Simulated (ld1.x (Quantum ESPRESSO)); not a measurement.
# Pseudopotential generation for Ce: TM semilocal, BP86

Aim: build the potential from the settings below, then test how well it stands in for the atom: other configurations, scattering, ghost states and the plane-wave cutoff that it needs.

The numbers are computed with ld1.x (Quantum ESPRESSO) 7.5 (BP86, scalar-relativistic, spin-unpolarised reference atom).

### 1 Starting point

The settings as typed:

```
element                        : cerium (Ce, Z = 58)
type                           : norm-conserving Troullier–Martins (semilocal form)
frozen core                    : [Kr] 4d10
valence charge                 : 12
reference configuration        : 4f1 5s2 5p6 5d1 6s1 6p1
partial waves                  : 5s (bound): rc 1.90 bohr; 5d (bound): rc 2.20 bohr; 4f (bound): rc 1.85 bohr; 5p (bound): rc 2.40 bohr
occupied shells without a wave : 6p, 6s
local potential                : the p channel
core correction                : Bessel-smoothed model core inside 1.20 bohr
```

The nodes and maxima of the atom's own shells, from an earlier all-electron run, set the scale for the radii.

All-electron outer shells of the reference configuration (BP86, scalar-relativistic, ld1.x):

| shell | level (eV) | outermost node (bohr) | outermost maximum (bohr) |
| --- | --- | --- | --- |
| 4p | -212.28 | 0.33 | 0.62 |
| 4d | -111.71 | 0.31 | 0.66 |
| 5s | -41.83 | 0.75 | 1.37 |
| 5p | -24.42 | 0.81 | 1.55 |
| 4f | -6.62 | – | 0.71 |
| 6s | -4.51 | 1.81 | 3.68 |
| 5d | -4.07 | 0.92 | 2.15 |
| 6p | -1.96 | 2.14 | 4.78 |

### 2 Generation

The input, Ce.in:

```
 &input
   title='Ce', zed=58., rel=1, dft='BP', iswitch=3,
   config='[Xe] 4f1 5d1 6s1 6p1',
   nld=4, rlderiv=2.60, eminld=-5.0, emaxld=5.0, deld=0.02
 /
 &inputp
   pseudotype=1, tm=.true., lloc=1,
   nlcc=.true., new_core_ps=.true., rcore=1.20,
   file_pseudopw='Ce.pp', file_wfcaegen='ae.wfc', file_wfcncgen='nc.wfc'
 /
4
5S  1  0   2.00   0.00  1.90  1.90  0.0
5D  3  2   1.00   0.00  2.20  2.20  0.0
4F  4  3   1.00   0.00  1.85  1.85  0.0
5P  2  1   6.00   0.00  2.40  2.40  0.0
 &test
   configts(1)='4f1 5s2 5p6 5d1 6s1 6p1'
 /
```

Launch:

```console
ld1.x < Ce.in > Ce.out
```

What the program wrote to Ce.out (without the banner and most projector matrices):

```text
     Program LD1 v.7.5
     --------------------------- All-electron run ----------------------------

     Ce
     scalar relativistic calculation

     atomic number is 58.00
     dft =BP   lsd =0 sic =0 latt =0  beta=0.20 tr2=1.0E-14
     Exchange-correlation= BP
                           (   1   1   1   1   0   0   0)
     mesh =1255 r(mesh) = 100.94310 a.u. xmin = -7.00 dx = 0.01250
     1 Ry =  13.60569312 eV, c = 137.03599908

     n l     nl                  e(Ry)          e(Ha)          e(eV)
     1 0     1S 1( 2.00)     -2960.4492     -1480.2246    -40278.9635
     2 0     2S 1( 2.00)      -474.0753      -237.0376     -6450.1224
     2 1     2P 1( 6.00)      -424.5867      -212.2934     -5776.7969
     3 0     3S 1( 2.00)      -102.1585       -51.0792     -1389.9367
     3 1     3P 1( 6.00)       -86.4207       -43.2103     -1175.8131
     4 0     4S 1( 2.00)       -20.7393       -10.3696      -282.1722
     4 1     4P 1( 6.00)       -15.6023        -7.8012      -212.2802
     3 2     3D 1(10.00)       -64.0647       -32.0323      -871.6440
     5 0     5S 1( 2.00)        -3.0742        -1.5371       -41.8267
     5 1     5P 1( 6.00)        -1.7950        -0.8975       -24.4219
     4 2     4D 1(10.00)        -8.2104        -4.1052      -111.7086
     4 3     4F 1( 1.00)        -0.4866        -0.2433        -6.6199
     5 2     5D 1( 1.00)        -0.2995        -0.1498        -4.0755
     6 0     6S 1( 1.00)        -0.3314        -0.1657        -4.5096
     6 1     6P 1( 1.00)        -0.1444        -0.0722        -1.9641

     final scf error:  7.7E-15 reached in  31 iterations

     Etot =  -17723.524366 Ry,   -8861.762183 Ha, -241140.833583 eV

     Ekin =   18786.080779 Ry,    9393.040390 Ha,  255597.650063 eV
     Encl =  -42924.653832 Ry,  -21462.326916 Ha, -584019.667444 eV
     Eh   =    6836.168131 Ry,    3418.084066 Ha,   93010.805732 eV
     Exc  =    -421.119445 Ry,    -210.559722 Ha,   -5729.621935 eV

     normalization and overlap integrals

     s(1S/1S) =  1.000000  <r> =   0.0246  <r2> =    0.0008  r(max) =   0.0158
     s(2S/2S) =  1.000000  <r> =   0.1052  <r2> =    0.0131  r(max) =   0.0887
     s(2P/2P) =  1.000000  <r> =   0.0924  <r2> =    0.0104  r(max) =   0.0717
     s(3S/3S) =  1.000000  <r> =   0.2786  <r2> =    0.0887  r(max) =   0.2534
     s(3P/3P) =  1.000000  <r> =   0.2767  <r2> =    0.0887  r(max) =   0.2502
     s(4S/4S) =  1.000000  <r> =   0.6372  <r2> =    0.4580  r(max) =   0.5928
     s(4P/4P) =  1.000000  <r> =   0.6748  <r2> =    0.5175  r(max) =   0.6154
     s(3D/3D) =  1.000000  <r> =   0.2536  <r2> =    0.0758  r(max) =   0.2049
     s(5S/5S) =  1.000000  <r> =   1.5160  <r2> =    2.5814  r(max) =   1.3697
     s(5P/5P) =  1.000000  <r> =   1.7568  <r2> =    3.4967  r(max) =   1.5520
     s(4D/4D) =  1.000000  <r> =   0.7443  <r2> =    0.6424  r(max) =   0.6551
     s(4F/4F) =  1.000000  <r> =   1.1007  <r2> =    1.6067  r(max) =   0.7061
     s(5D/5D) =  1.000000  <r> =   2.8586  <r2> =    9.8056  r(max) =   2.1480
     s(6S/6S) =  1.000000  <r> =   4.2517  <r2> =   20.4392  r(max) =   3.6769
     s(6P/6P) =  1.000000  <r> =   5.6601  <r2> =   36.4001  r(max) =   4.7806

     ------------------------ End of All-electron run ------------------------

     --------------------- Generating NC pseudopotential ---------------------

      Generating local pot.: lloc=1, matching radius rcloc =   2.4000

      Computing core charge for nlcc:

       r > 1.21 : true rho core
      Core charge pseudized with two Bessel functions
      Integrated core pseudo-charge :  18.79

      Wfc   5S  rcut= 1.896  Using Troullier-Martins method

      Wfc   5D  rcut= 2.202  Using Troullier-Martins method

      Wfc   4F  rcut= 1.849  Using Troullier-Martins method

       Warning: n=3, l=1 expected 1 nodes, found 0
       Setting wfc to zero for this iteration
       (This warning will only be printed once per wavefunction)

     ------------------- End of pseudopotential generation -------------------

     [... the all-electron block is printed once more ...]


     Computing logarithmic derivative in   2.60733

       Warning: n=2, l=0 expected 1 nodes, found 0
       Setting wfc to zero for this iteration
       (This warning will only be printed once per wavefunction)

       Warning: n=4, l=3 expected 0 nodes, found 1
       Setting wfc to zero for this iteration
       (This warning will only be printed once per wavefunction)

       Warning: n=1, l=0 expected 0 nodes, found 1
       Setting wfc to zero for this iteration
       (This warning will only be printed once per wavefunction)

     [... 2 repeated lines left out ...]
       (This warning will only be printed once per wavefunction)

     [... 2 repeated lines left out ...]
       (This warning will only be printed once per wavefunction)

     Message from routine run_pseudo:
     Warning: convergence not achieved
     Computing logarithmic derivative in   2.60733
     Computing the partial wave expansion
     R is outside the sphere for l=    0 j= 0.00
       no projector for channel:   1
     R is outside the sphere for l=    2 j= 0.00
     R is outside the sphere for l=    3 j= 0.00

     ---------------------- Testing the pseudopotential ----------------------

     Ce
     scalar relativistic calculation

     atomic number is 58.00   valence charge is 12.00
     dft =BP   lsd =0 sic =0 latt =0  beta=0.20 tr2=1.0E-14
     mesh =1255 r(mesh) = 100.94310 xmin = -7.00 dx = 0.01250

     n l     nl             e AE (Ry)        e PS (Ry)    De AE-PS (Ry)
     4 3     4F   1( 1.00)       -0.48656       -0.00000       -0.48656  !
     1 0     5S   1( 2.00)       -3.07421       -0.00000       -3.07421  !
     2 1     5P   1( 6.00)       -1.79497       -0.00000       -1.79497  !
     3 2     5D   1( 1.00)       -0.29955       -0.00000       -0.29955  !
     2 0     6S   1( 1.00)       -0.33145       -0.00000       -0.33145  !
     3 1     6P   1( 1.00)       -0.14436       -0.00007       -0.14429  !

     eps = 1.1E-12  iter =201

     Etot =  -17723.524366 Ry,   -8861.762183 Ha, -241140.833583 eV
     Etotps =   -67.327243 Ry,     -33.663622 Ha,    -916.033814 eV

     Ekin =      36.250751 Ry,      18.125375 Ha,     493.216587 eV
     Encl =     -80.284115 Ry,     -40.142058 Ha,   -1092.321035 eV
     Ehrt =      25.906801 Ry,      12.953401 Ha,     352.479986 eV
     Ecxc =     -50.117987 Ry,     -25.058994 Ha,    -681.889951 eV
     (Ecc =     -42.446321 Ry,     -21.223160 Ha,    -577.511614 eV)
     Epseu=       0.917307 Ry,       0.458654 Ha,      12.480599 eV

     ---------------------- End of pseudopotential test ----------------------
```

Run time: 6.1 s. Hardware: 1 thread, shared host. This counts the later configuration tests of the new file too.

Partial waves on a coarse radial grid (AE all-electron, PS pseudo):

```tsv
r (bohr)	4f AE	4f PS	5d AE	5d PS
0.120	0.0683	0.0031	0.1616	0.0006
0.240	0.3340	0.0439	0.1052	0.0048
0.360	0.6240	0.1823	-0.1149	0.0157
0.480	0.8269	0.4349	-0.2586	0.0358
0.600	0.9287	0.7365	-0.2780	0.0667
0.720	0.9525	0.9793	-0.2068	0.1088
0.840	0.9279	1.0907	-0.0891	0.1611
0.960	0.8772	1.0710	0.0434	0.2218
1.080	0.8146	0.9709	0.1719	0.2877
1.200	0.7482	0.8455	0.2868	0.3553
1.320	0.6825	0.7298	0.3844	0.4208
1.440	0.6195	0.6365	0.4636	0.4806
1.560	0.5604	0.5642	0.5252	0.5319
1.680	0.5056	0.5059	0.5709	0.5730
1.800	0.4554	0.4554	0.6028	0.6033
1.920	0.4098	0.4098	0.6231	0.6231
2.040	0.3686	0.3686	0.6336	0.6336
2.160	0.3314	0.3314	0.6363	0.6363
2.280	0.2980	0.2980	0.6328	0.6328
2.400	0.2681	0.2681	0.6244	0.6244
2.520	0.2413	0.2413	0.6122	0.6122
2.640	0.2173	0.2173	0.5972	0.5972
2.760	0.1959	0.1959	0.5801	0.5801
2.880	0.1767	0.1767	0.5616	0.5616
3.000	0.1596	0.1596	0.5422	0.5422
3.120	0.1443	0.1443	0.5223	0.5223
```

(Continued in part 2 of 2.)
